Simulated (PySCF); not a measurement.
# CH2Cl3Ta (Ta(CH2)Cl3): the cost of one run

Computed with PySCF 2.14.0. Level: levels as typed in each script, gas phase, geometry from GFN2-xTB.

### Step 1. Where the work starts

7 atoms, charge 0, spin multiplicity 1.

Bond lengths: Ta1–C2 2.010 Å, Ta1–Cl5 2.216 Å, Ta1–Cl6 2.218 Å, Ta1–Cl7 2.278 Å, C2–H3 1.086 Å, C2–H4 1.085 Å. Angles: C2–Ta1–Cl5 111.3°, C2–Ta1–Cl6 111.2°, C2–Ta1–Cl7 106.9°, Cl5–Ta1–Cl6 118.8°, Cl5–Ta1–Cl7 103.8°, Cl6–Ta1–Cl7 103.5°, Ta1–C2–H3 125.6°, Ta1–C2–H4 125.6°, H3–C2–H4 108.9°.

As a file:

```tsv
atom	x (Å)	y (Å)	z (Å)
Ta1	-0.0020	0.0824	-0.1583
C2	-0.0042	0.1524	-2.1667
H3	0.8787	0.1808	-2.7989
H4	-0.8876	0.1650	-2.7972
Cl5	-1.9158	0.8283	0.6746
Cl6	1.9017	0.8624	0.6708
Cl7	0.0249	-2.1188	0.4285
```

### Step 2. Localised orbitals (wB97X/def2-svpd)

input.py

```python
import numpy as np
from pyscf import gto, scf, dft, lo
from pyscf.data.elements import chemcore

def solve(mol, dm0=None, hcore=None):
    mf = (dft.UKS if mol.spin else dft.RKS)(mol, xc='wb97x')
    mf.grids.level = 3
    mf = mf.density_fit(auxbasis='def2-universal-jkfit')
    mf.conv_tol, mf.max_cycle = 1e-8, 80
    if hcore is not None:
        mf.get_hcore = lambda *args: hcore
    mf.kernel(dm0)
    if not mf.converged:
        mf = mf.newton().run(mf.mo_coeff, mf.mo_occ, max_cycle=30)
    assert mf.converged, 'SCF not converged'
    return mf

mol = gto.M(atom='''
Ta    -0.00204     0.08243    -0.15835
C     -0.00416     0.15236    -2.16670
H      0.87870     0.18079    -2.79890
H     -0.88763     0.16503    -2.79718
Cl    -1.91582     0.82832     0.67457
Cl     1.90165     0.86239     0.67085
Cl     0.02493    -2.11879     0.42846
''', basis='def2-svpd', ecp={'Ta': 'def2-svpd'}, charge=0, spin=0, verbose=4)
mf = solve(mol)
occ_all = mf.mo_coeff[:, mf.mo_occ > 0]
occ = occ_all[:, chemcore(mol):]
pm = lo.PM(mol, occ, pop_method='meta_lowdin')
loc = pm.kernel()
for _ in range(5):
    new, stable = pm.stability_jacobi(return_status=True)
    if stable:
        break
    loc = pm.kernel(new)
fock, s = mf.get_fock(), mf.get_ovlp()
ortho = lo.orth_ao(mol, 'meta_lowdin')
labels = mol.ao_labels(fmt=None)
vir = loc[:, :0]
both = np.hstack([loc, vir])
p = (ortho.T @ s @ both) ** 2
pop = np.array([p[[l[0] == a for l in labels]].sum(0) for a in range(mol.natm)])
spd = np.array([[p[[l[0] == a and l[2][-1] == k for l in labels]].sum(0) for k in 'spd'] for a in range(mol.natm)])
eps = np.einsum('pi,pq,qi->i', both, fock, both)
for i in np.argsort(eps):
    top = np.argsort(-pop[:, i])[:3]
    print('%3d %s %9.4f Eh ' % (i + 1, 'occ' if i < loc.shape[1] else 'vir', eps[i]), '  '.join('%s%d %.3f' % (mol.atom_symbol(a), a + 1, pop[a, i]) for a in top))
np.savez('result.npz', c=both, nocc=loc.shape[1], pop=pop, spd=spd, eps=eps, e=mf.e_tot)
```

Command:

```sh
> OMP_NUM_THREADS=1 python input.py
```

**Question.** How long does this run take on 1 thread of Arm Neoverse V1, shared host, and how much memory does it need?

About 32 s, with a peak of 0.64 GiB.
